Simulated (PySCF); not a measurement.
# TmH6O6 (-3): ligand-field states

Aim: compute the ligand-field states of TmH6O6 (-3).

Computed with PySCF 2.14.0 and routines of our own; the level stands in each step. Atoms count from 0.

### 1 The system as given

13 atoms, charge -3, states of the metal's open shell are computed; geometry from: model geometry, bond lengths from ionic radii.

### 2 Ligand-field states: state-averaged CASSCF in water

Job settings and geometry (Å):

```
{"job": {"kind": "lf", "basis": {"metal": "x2c-TZVPall", "ligand": "x2c-SVPall"}, "nevpt": true, "solvent": "water"}, "charge": -3, "metal": "Tm", "open_shell": "f12"}
Tm     0.000000     0.000000     0.000000
O      0.000000     0.000000     2.250000
H      0.800000     0.000000     2.790000
O      0.000000     0.000000    -2.250000
H     -0.800000     0.000000    -2.790000
O      2.250000     0.000000     0.000000
H      2.790000     0.800000     0.000000
O     -2.250000     0.000000     0.000000
H     -2.790000    -0.800000     0.000000
O      0.000000     2.250000     0.000000
H      0.000000     2.790000     0.800000
O     -0.000000    -2.250000     0.000000
H     -0.000000    -2.790000    -0.800000
```

With the program's defaults for keys left out, this is: state-averaged CASSCF of the metal f shell, SC-NEVPT2 on the averaged canonical orbitals, state-interaction spin-orbit coupling.

The run is started by

```bash
OMP_NUM_THREADS=1 python lf_run.py task.json out
```

The driver reads the jobs from task.json and runs them one after another.

The program printed:

```text
basis functions 218, electrons 126, active (12e, 7o)
stage 1: DIIS on the effective Fock matrix, level shift 0.30
cycle   1  E = -13949.7253902553  dE = -1.395e+04  max|g| = 1.252e+01
cycle   2  E = -13704.4142531797  dE =  2.453e+02  max|g| = 1.920e+01
cycle   3  E = -13418.7900321723  dE =  2.856e+02  max|g| = 3.532e+01
cycle   4  E = -13960.1332679330  dE = -5.413e+02  max|g| = 9.706e+00
cycle   5  E = -13984.2603771943  dE = -2.413e+01  max|g| = 5.204e+00
cycle   6  E = -14007.2114998221  dE = -2.295e+01  max|g| = 5.378e+00
cycle   7  E = -14015.8912870001  dE = -8.680e+00  max|g| = 7.852e-01
cycle   8  E = -14016.3808444100  dE = -4.896e-01  max|g| = 2.001e-01
cycle   9  E = -14016.5444223350  dE = -1.636e-01  max|g| = 3.131e-01
cycle  10  E = -14016.6205890193  dE = -7.617e-02  max|g| = 1.745e-01
cycle  11  E = -14016.0376116521  dE =  5.830e-01  max|g| = 3.632e-01
cycle  12  E = -14015.7604882638  dE =  2.771e-01  max|g| = 4.633e-01
cycle  13  E = -14015.5065145886  dE =  2.540e-01  max|g| = 6.440e-01
cycle  14  E = -14015.2919860296  dE =  2.145e-01  max|g| = 7.193e-01
cycle  15  E = -14015.1105082450  dE =  1.815e-01  max|g| = 8.125e-01
stage 2: quasi-Newton rotations from the point of smallest gradient
cycle  17  E = -14016.6258556134  dE = -5.267e-03  max|g| = 2.556e-01
cycle  18  E = -14016.6503110763  dE = -2.446e-02  max|g| = 2.437e-02
cycle  19  E = -14016.6506084204  dE = -2.973e-04  max|g| = 4.066e-03
cycle  20  E = -14016.6506662835  dE = -5.786e-05  max|g| = 2.902e-03
cycle  21  E = -14016.6506733399  dE = -7.056e-06  max|g| = 6.275e-04
cycle  22  E = -14016.6506740063  dE = -6.665e-07  max|g| = 1.287e-04
cycle  23  E = -14016.6506740519  dE = -4.557e-08  max|g| = 3.594e-05
cycle  24  E = -14016.6506740575  dE = -5.570e-09  max|g| = 1.364e-05
cycle  25  E = -14016.6506740581  dE = -6.512e-10  max|g| = 5.831e-06
converged average energy = -14016.6506740581

 mult deg   label        CASSCF/cm-1   NEVPT2/cm-1
   3   1   3Ag                 0.0           0.0
   3   2   3Eg                92.3         141.1
   3   2   3Eg               271.9         398.4
   3   2   3Eg               421.9         576.8
   3   1   3Ag               418.6         603.4
   3   2   3Eg               689.3         970.5
   3   1   3Ag               673.5         976.7
   3   1   3Ag              8238.6        7483.0
   3   1   3Ag              8263.5        7486.2
   3   2   3Eg              8312.9        7568.0
   3   1   3Ag              8400.5        7720.7
   3   2   3Eg              8439.5        7788.8
   1   2   1Eg              8908.9        9030.7
   1   1   1Ag              8976.0        9149.5
   1   2   1Eg              9601.8        9954.9
   1   2   1Eg              9657.3       10027.6
   1   1   1Ag              9706.3       10090.7
   1   1   1Ag              9744.3       10106.6
   1   2   1Eg             28141.6       25754.3
   1   2   1Eg             28533.5       26320.8
   1   1   1Ag             28690.9       26512.9
   1   1   1Ag             34019.5       31414.1
   1   2   1Eg             34034.2       31428.4
   1   2   1Eg             34117.8       31538.4
   1   1   1Ag             34189.7       31645.8
   1   2   1Eg             34476.9       32058.0
   1   1   1Ag             34492.7       32100.1
   1   2   1Eg             34548.6       32149.9
   1   1   1Ag             34853.2       32510.6
   1   1   1Ag             34860.2       32524.0
   3   2   3Eg             37423.9       32968.1
   3   1   3Ag             37666.8       33252.7
   1   1   1Ag             83106.1       75355.6

spin-orbit levels / cm-1
      0.00  x1  3Ag 0.49 3Eg 0.48
     81.11  x2  3Eg 0.47 3Ag 0.32 3Eg 0.15
    261.12  x2  3Eg 0.41 3Eg 0.37 3Ag 0.11
    340.40  x1  3Eg 0.59 3Ag 0.19 3Eg 0.14
    423.82  x1  3Eg 0.55 3Eg 0.38
    504.39  x1  3Eg 0.79 3Ag 0.20
    684.62  x1  3Ag 0.40 3Eg 0.26 3Eg 0.17
    743.18  x2  3Eg 0.40 3Ag 0.25 3Ag 0.24
    774.75  x2  3Eg 0.64 3Eg 0.19 3Ag 0.10
   6435.88  x2  1Eg 0.33 3Ag 0.25 3Ag 0.15
   6499.16  x1  1Ag 0.33 3Eg 0.28 3Ag 0.18
   6875.29  x2  3Eg 0.27 1Eg 0.24 3Eg 0.14
   6934.19  x2  1Eg 0.24 3Eg 0.21 3Eg 0.17
   6960.13  x1  3Eg 0.31 1Ag 0.28 3Ag 0.15
   7039.66  x1  3Eg 0.39 1Ag 0.28 3Ag 0.18
   8297.20  x1  3Eg 0.84 3Eg 0.09 3Ag 0.04
   8350.31  x2  3Ag 0.45 3Eg 0.40 3Eg 0.04
   8497.64  x2  3Eg 0.46 3Eg 0.20 3Ag 0.15
   8704.03  x1  3Eg 0.34 3Ag 0.24 3Eg 0.18
   8727.07  x2  3Eg 0.49 3Eg 0.23 3Ag 0.09
   8832.70  x1  3Eg 0.49 3Ag 0.26 3Eg 0.17
   8886.27  x2  3Eg 0.37 3Eg 0.24 3Ag 0.23
  13026.64  x1  3Eg 0.27 3Ag 0.23 3Eg 0.15
  13113.96  x2  3Eg 0.23 3Eg 0.21 3Eg 0.14
  13256.40  x2  3Eg 0.24 3Eg 0.11 3Ag 0.11
  13401.99  x2  3Eg 0.23 3Ag 0.13 3Eg 0.12
  13419.77  x1  3Eg 0.32 3Ag 0.17 3Eg 0.12
  13624.73  x1  3Eg 0.41 3Ag 0.20 3Eg 0.18
  15610.87  x1  3Ag 0.58 3Eg 0.38 3Eg 0.03
  15682.50  x1  3Ag 0.45 3Ag 0.19 3Eg 0.17
```

It took 53 s on 1 thread of Arm Neoverse V1, shared host; peak memory 0.64 GiB.

Warnings kept with the result: spin Hamiltonian not valid, low-lying orbital states.

Key values:

| quantity | value |
| --- | --- |
| spin-orbit constant ζ | 2633 cm⁻¹ |

Powder susceptibility:

| T (K) | χT (cm³ K/mol) | μ(eff) |
| --- | --- | --- |
| 2 | 0.226 | 1.34 |
| 5 | 0.566 | 2.13 |
| 10 | 1.131 | 3.01 |
| 20 | 2.247 | 4.24 |
| 30 | 3.232 | 5.08 |
| 50 | 4.527 | 6.02 |
| 75 | 5.331 | 6.53 |
| 100 | 5.768 | 6.79 |
| 150 | 6.238 | 7.06 |
| 200 | 6.490 | 7.20 |
| 250 | 6.646 | 7.29 |
| 300 | 6.752 | 7.35 |

### 3 Ligand-field states: state-averaged CASSCF (axial bond length × 0.9) in water

Job settings and geometry (Å):

```
{"job": {"kind": "lf", "basis": {"metal": "x2c-TZVPall", "ligand": "x2c-SVPall"}, "nevpt": true, "solvent": "water", "reuse": true}, "charge": -3, "metal": "Tm", "open_shell": "f12"}
Tm     0.000000     0.000000     0.000000
O      0.000000     0.000000     2.025000
H      0.800000     0.000000     2.565000
O      0.000000     0.000000    -2.025000
H     -0.800000     0.000000    -2.565000
O      2.250000     0.000000     0.000000
H      2.790000     0.800000     0.000000
O     -2.250000     0.000000     0.000000
H     -2.790000    -0.800000     0.000000
O      0.000000     2.250000     0.000000
H      0.000000     2.790000     0.800000
O     -0.000000    -2.250000     0.000000
H     -0.000000    -2.790000    -0.800000
```

With the program's defaults for keys left out, this is: state-averaged CASSCF of the metal f shell, SC-NEVPT2 on the averaged canonical orbitals, state-interaction spin-orbit coupling.

The program printed:

```text
basis functions 218, electrons 126, active (12e, 7o)
start from the orbitals of the previous structure
stage 1: DIIS on the effective Fock matrix, level shift 0.30
cycle   1  E = -14014.2804566250  dE = -1.401e+04  max|g| = 1.028e+01
cycle   2  E = -14016.3525909109  dE = -2.072e+00  max|g| = 4.040e-01
cycle   3  E = -14016.5305913672  dE = -1.780e-01  max|g| = 3.600e-01
cycle   4  E = -14016.5800108144  dE = -4.942e-02  max|g| = 9.186e-02
cycle   5  E = -14016.4441964082  dE =  1.358e-01  max|g| = 1.478e-01
cycle   6  E = -14016.4934771995  dE = -4.928e-02  max|g| = 1.214e-01
cycle   7  E = -14016.5799821085  dE = -8.650e-02  max|g| = 7.252e-02
cycle   8  E = -14016.6010093183  dE = -2.103e-02  max|g| = 6.513e-02
cycle   9  E = -14016.5891705751  dE =  1.184e-02  max|g| = 1.204e-01
cycle  10  E = -14016.5346544347  dE =  5.452e-02  max|g| = 1.768e-01
cycle  11  E = -14016.4323643931  dE =  1.023e-01  max|g| = 2.107e-01
cycle  12  E = -14016.2067723783  dE =  2.256e-01  max|g| = 3.605e-01
cycle  13  E = -14015.8469124611  dE =  3.599e-01  max|g| = 6.248e-01
cycle  14  E = -14015.5031652408  dE =  3.437e-01  max|g| = 8.458e-01
cycle  15  E = -14015.3013105526  dE =  2.019e-01  max|g| = 9.617e-01
stage 2: quasi-Newton rotations from the point of smallest gradient
cycle  17  E = -14016.6152283416  dE = -1.422e-02  max|g| = 1.429e-02
cycle  18  E = -14016.6153309289  dE = -1.026e-04  max|g| = 1.220e-02
cycle  19  E = -14016.6153939935  dE = -6.306e-05  max|g| = 4.461e-03
cycle  20  E = -14016.6153992942  dE = -5.301e-06  max|g| = 5.703e-04
cycle  21  E = -14016.6154001251  dE = -8.309e-07  max|g| = 2.379e-04
cycle  22  E = -14016.6154001967  dE = -7.158e-08  max|g| = 6.803e-05
cycle  23  E = -14016.6154002067  dE = -1.000e-08  max|g| = 1.840e-05
cycle  24  E = -14016.6154002082  dE = -1.432e-09  max|g| = 4.242e-06
converged average energy = -14016.6154002082

 mult deg   label        CASSCF/cm-1   NEVPT2/cm-1
   3   1   3Ag                 0.0           0.0
   3   1   3Ag                92.9         142.3
   3   1   3Ag               137.2         215.6
   3   1   3Ag               289.7         418.3
   3   1   3Ag               444.6         641.6
   3   1   3Ag               498.8         735.1
   3   1   3Ag               525.1         748.4
   3   1   3Ag               659.0         885.4
   3   1   3Ag               868.0        1227.3
   3   1   3Ag              1250.3        1674.6
   3   1   3Ag              1259.7        1691.2
   3   1   3Ag              8335.2        7660.8
   3   1   3Ag              8365.2        7710.4
   3   1   3Ag              8448.6        7716.2
   3   1   3Ag              8471.9        7777.8
   3   1   3Ag              8594.1        7965.4
   3   1   3Ag              8667.3        8066.5
   3   1   3Ag              8858.5        8345.2
   1   1   1Ag              8830.7        8941.3
   1   1   1Ag              8870.7        9005.3
   1   1   1Ag              9134.7        9362.8
   1   1   1Ag              9785.0       10199.9
   1   1   1Ag              9805.1       10209.7
   1   1   1Ag              9849.4       10274.6
   1   1   1Ag              9893.8       10353.3
   1   1   1Ag             10038.8       10544.1
   1   1   1Ag             10055.3       10558.4
   1   1   1Ag             27927.9       25518.2
   1   1   1Ag             28318.7       26071.2
   1   1   1Ag             28497.0       26154.1
   1   1   1Ag             28927.8       26838.3
   1   1   1Ag             29045.3       26975.3
   1   1   1Ag             33513.9       30797.9
   1   1   1Ag             33548.8       30839.2
   1   1   1Ag             33756.1       31099.7
   1   1   1Ag             33916.0       31318.5
   1   1   1Ag             34225.8       31753.2
   1   1   1Ag             34538.2       32176.5
   1   1   1Ag             34592.6       32242.5
   1   1   1Ag             34966.1       32606.9
   1   1   1Ag             34938.2       32626.6
   1   1   1Ag             34917.9       32633.2
   1   1   1Ag             34980.3       32665.3
   3   1   3Ag             37275.0       32794.4
   3   1   3Ag             37446.0       32998.6
   1   1   1Ag             35297.8       33069.4
   1   1   1Ag             35298.6       33071.2
   3   1   3Ag             38181.0       33894.8
   1   1   1Ag             83150.0       75400.0

spin-orbit levels / cm-1
      0.00  x1  3Ag 0.50 3Ag 0.21 3Ag 0.20
     56.32  x1  3Ag 0.36 3Ag 0.36 3Ag 0.11
    118.96  x1  3Ag 0.35 3Ag 0.24 3Ag 0.14
    236.99  x1  3Ag 0.28 3Ag 0.25 3Ag 0.21
    338.39  x1  3Ag 0.25 3Ag 0.19 3Ag 0.16
    482.98  x1  3Ag 0.29 3Ag 0.27 3Ag 0.18
    541.54  x1  3Ag 0.35 3Ag 0.28 3Ag 0.13
    562.89  x1  3Ag 0.41 3Ag 0.33 3Ag 0.10
    770.91  x1  3Ag 0.37 3Ag 0.29 3Ag 0.14
    926.45  x1  3Ag 0.39 3Ag 0.30 3Ag 0.14
    967.69  x1  3Ag 0.37 3Ag 0.30 3Ag 0.14
   1512.68  x1  3Ag 0.48 3Ag 0.48
   1514.05  x1  3Ag 0.48 3Ag 0.48
   6427.23  x1  1Ag 0.33 3Ag 0.21 3Ag 0.15
   6449.22  x1  1Ag 0.32 3Ag 0.21 3Ag 0.14
   6687.32  x1  1Ag 0.33 3Ag 0.23 3Ag 0.12
   7044.17  x1  1Ag 0.22 3Ag 0.19 3Ag 0.15
   7108.89  x1  3Ag 0.22 3Ag 0.21 1Ag 0.11
   7124.53  x1  3Ag 0.26 3Ag 0.25 1Ag 0.15
   7201.07  x1  3Ag 0.23 3Ag 0.19 1Ag 0.12
   7222.82  x1  3Ag 0.23 3Ag 0.18 1Ag 0.17
   7309.45  x1  3Ag 0.27 3Ag 0.15 3Ag 0.14
   8323.89  x1  3Ag 0.31 3Ag 0.24 3Ag 0.23
   8365.68  x1  3Ag 0.26 3Ag 0.24 3Ag 0.16
   8458.20  x1  3Ag 0.30 3Ag 0.18 3Ag 0.14
   8593.36  x1  3Ag 0.27 3Ag 0.20 3Ag 0.17
   8649.89  x1  3Ag 0.47 3Ag 0.18 3Ag 0.09
   8698.60  x1  3Ag 0.34 3Ag 0.19 3Ag 0.17
   8781.95  x1  3Ag 0.32 3Ag 0.31 3Ag 0.10
   8864.64  x1  3Ag 0.30 3Ag 0.22 3Ag 0.10
```

Run time: 43 s. Hardware: 1 thread of Arm Neoverse V1, shared host; peak memory 0.69 GiB.

Warnings kept with the result: spin Hamiltonian not valid, low-lying orbital states.

In short:

| quantity | value |
| --- | --- |
| spin-orbit constant ζ | 2630 cm⁻¹ |

Powder susceptibility:

```
T (K)  χT (cm³ K/mol)  μ(eff)
    2           0.252    1.42
   20           2.449    4.42
  100           5.563    6.67
  300           6.564    7.25
```

### 4 Ligand-field states: state-averaged CASSCF (axial bond length × 0.95) in water

Settings changed since step 3:

```diff
@@ -2,6 +2,6 @@
 Tm     0.000000     0.000000     0.000000
-O      0.000000     0.000000     2.025000
-H      0.800000     0.000000     2.565000
-O      0.000000     0.000000    -2.025000
-H     -0.800000     0.000000    -2.565000
+O      0.000000     0.000000     2.137500
+H      0.800000     0.000000     2.677500
+O      0.000000     0.000000    -2.137500
+H     -0.800000     0.000000    -2.677500
 O      2.250000     0.000000     0.000000
```

Method: state-averaged CASSCF of the metal f shell, SC-NEVPT2 on the averaged canonical orbitals, state-interaction spin-orbit coupling.

The program printed:

```text
basis functions 218, electrons 126, active (12e, 7o)
start from the orbitals of the previous structure
stage 1: DIIS on the effective Fock matrix, level shift 0.30
cycle   1  E = -14015.8073095184  dE = -1.402e+04  max|g| = 9.735e+00
cycle   2  E = -14016.6038966464  dE = -7.966e-01  max|g| = 2.300e-01
cycle   3  E = -14016.5968870487  dE =  7.010e-03  max|g| = 1.048e-01
cycle   4  E = -14016.6026981846  dE = -5.811e-03  max|g| = 9.244e-02
cycle   5  E = -14016.6161872768  dE = -1.349e-02  max|g| = 9.405e-02
cycle   6  E = -14016.6367231281  dE = -2.054e-02  max|g| = 3.673e-02
cycle   7  E = -14016.6196372305  dE =  1.709e-02  max|g| = 1.115e-01
cycle   8  E = -14016.5792519918  dE =  4.039e-02  max|g| = 1.898e-01
cycle   9  E = -14016.5340031141  dE =  4.525e-02  max|g| = 2.151e-01
cycle  10  E = -14016.4640505271  dE =  6.995e-02  max|g| = 2.341e-01
cycle  11  E = -14016.3319378029  dE =  1.321e-01  max|g| = 2.591e-01
cycle  12  E = -14016.0504138607  dE =  2.815e-01  max|g| = 4.813e-01
cycle  13  E = -14015.6595242882  dE =  3.909e-01  max|g| = 7.241e-01
cycle  14  E = -14015.3205883745  dE =  3.389e-01  max|g| = 9.291e-01
cycle  15  E = -14015.1495361214  dE =  1.711e-01  max|g| = 1.027e+00
stage 2: quasi-Newton rotations from the point of smallest gradient
cycle  17  E = -14016.6404770572  dE = -3.754e-03  max|g| = 4.595e-02
cycle  18  E = -14016.6412196761  dE = -7.426e-04  max|g| = 2.460e-02
cycle  19  E = -14016.6414317093  dE = -2.120e-04  max|g| = 1.424e-03
cycle  20  E = -14016.6414360576  dE = -4.348e-06  max|g| = 7.372e-04
cycle  21  E = -14016.6414368223  dE = -7.647e-07  max|g| = 9.751e-05
cycle  22  E = -14016.6414368893  dE = -6.701e-08  max|g| = 4.255e-05
cycle  23  E = -14016.6414368985  dE = -9.179e-09  max|g| = 1.188e-05
cycle  24  E = -14016.6414368992  dE = -7.203e-10  max|g| = 5.028e-06
converged average energy = -14016.6414368992

 mult deg   label        CASSCF/cm-1   NEVPT2/cm-1
   3   1   3Ag                 0.0           0.0
   3   1   3Ag                92.5         138.3
   3   1   3Ag               121.9         189.8
   3   1   3Ag               272.6         388.4
   3   1   3Ag               362.0         534.9
   3   1   3Ag               433.5         592.3
   3   1   3Ag               466.4         657.6
   3   1   3Ag               475.1         676.9
   3   1   3Ag               720.7        1033.9
   3   1   3Ag               890.1        1213.7
   3   1   3Ag               900.7        1232.2
   3   1   3Ag              8277.5        7546.3
   3   1   3Ag              8311.1        7577.8
   3   1   3Ag              8340.8        7598.4
   3   1   3Ag              8369.7        7640.6
   3   1   3Ag              8460.8        7800.5
   3   1   3Ag              8497.5        7851.1
   3   1   3Ag              8601.6        7997.7
   1   1   1Ag              8873.5        8989.1
   1   1   1Ag              8904.6        9036.8
   1   1   1Ag              9013.9        9197.7
   1   1   1Ag              9665.0       10042.5
   1   1   1Ag              9681.1       10047.9
   1   1   1Ag              9725.5       10118.8
   1   1   1Ag              9746.5       10150.2
   1   1   1Ag              9821.3       10243.5
   1   1   1Ag              9847.5       10253.0
   1   1   1Ag             28026.7       25624.2
   1   1   1Ag             28279.1       25915.7
   1   1   1Ag             28452.9       26215.4
   1   1   1Ag             28690.6       26521.9
   1   1   1Ag             28814.3       26670.8
   1   1   1Ag             33790.7       31136.3
   1   1   1Ag             33819.5       31174.7
   1   1   1Ag             33931.1       31310.9
   1   1   1Ag             34010.6       31421.8
   1   1   1Ag             34321.6       31846.4
   1   1   1Ag             34498.4       32015.8
   1   1   1Ag             34478.9       32040.9
   1   1   1Ag             34525.5       32085.3
   1   1   1Ag             34552.3       32158.2
   1   1   1Ag             34681.8       32322.5
   1   1   1Ag             34721.9       32378.8
   1   1   1Ag             34992.7       32686.8
   1   1   1Ag             34996.0       32693.8
   3   1   3Ag             37337.4       32864.8
   3   1   3Ag             37461.6       33011.7
   3   1   3Ag             37837.7       33460.0
   1   1   1Ag             83113.0       75357.2

spin-orbit levels / cm-1
      0.00  x1  3Ag 0.50 3Ag 0.24 3Ag 0.21
     59.80  x1  3Ag 0.36 3Ag 0.26 3Ag 0.22
    104.77  x1  3Ag 0.28 3Ag 0.25 3Ag 0.22
    237.26  x1  3Ag 0.35 3Ag 0.22 3Ag 0.21
    288.96  x1  3Ag 0.28 3Ag 0.26 3Ag 0.13
    421.69  x1  3Ag 0.31 3Ag 0.27 3Ag 0.16
    486.19  x1  3Ag 0.35 3Ag 0.32 3Ag 0.14
    504.87  x1  3Ag 0.35 3Ag 0.23 3Ag 0.20
    696.08  x1  3Ag 0.35 3Ag 0.15 3Ag 0.13
    743.68  x1  3Ag 0.39 3Ag 0.23 3Ag 0.16
    766.13  x1  3Ag 0.37 3Ag 0.19 3Ag 0.17
   1061.19  x1  3Ag 0.45 3Ag 0.45 3Ag 0.04
   1066.30  x1  3Ag 0.46 3Ag 0.46
   6430.99  x1  1Ag 0.33 3Ag 0.15 3Ag 0.13
   6451.28  x1  1Ag 0.33 3Ag 0.21 3Ag 0.15
   6554.23  x1  1Ag 0.33 3Ag 0.16 3Ag 0.11
   6927.31  x1  1Ag 0.22 3Ag 0.15 3Ag 0.11
   6947.64  x1  1Ag 0.14 3Ag 0.13 3Ag 0.13
   6978.55  x1  1Ag 0.17 3Ag 0.14 3Ag 0.13
   7026.42  x1  3Ag 0.19 3Ag 0.16 1Ag 0.14
   7046.93  x1  3Ag 0.17 1Ag 0.15 3Ag 0.14
   7128.87  x1  3Ag 0.25 1Ag 0.20 3Ag 0.16
   8302.86  x1  3Ag 0.41 3Ag 0.37 3Ag 0.07
   8338.56  x1  3Ag 0.44 3Ag 0.12 3Ag 0.12
   8393.11  x1  3Ag 0.35 3Ag 0.29 3Ag 0.18
   8520.99  x1  3Ag 0.27 3Ag 0.19 3Ag 0.18
   8579.67  x1  3Ag 0.23 3Ag 0.20 3Ag 0.17
   8692.79  x1  3Ag 0.36 3Ag 0.19 3Ag 0.08
   8710.39  x1  3Ag 0.35 3Ag 0.26 3Ag 0.20
   8751.48  x1  3Ag 0.35 3Ag 0.18 3Ag 0.12
```

Run time: 43 s. Hardware: 1 thread of Arm Neoverse V1, shared host; peak memory 0.69 GiB.

Warnings kept with the result: spin Hamiltonian not valid, low-lying orbital states.

In short:

| quantity | value |
| --- | --- |
| spin-orbit constant ζ | 2632 cm⁻¹ |

Powder susceptibility:

```csv
T (K),χT (cm³ K/mol),μ(eff)
2,0.247,1.41
20,2.421,4.40
100,5.706,6.75
300,6.688,7.31
```

(Continued in part 2 of 2.)
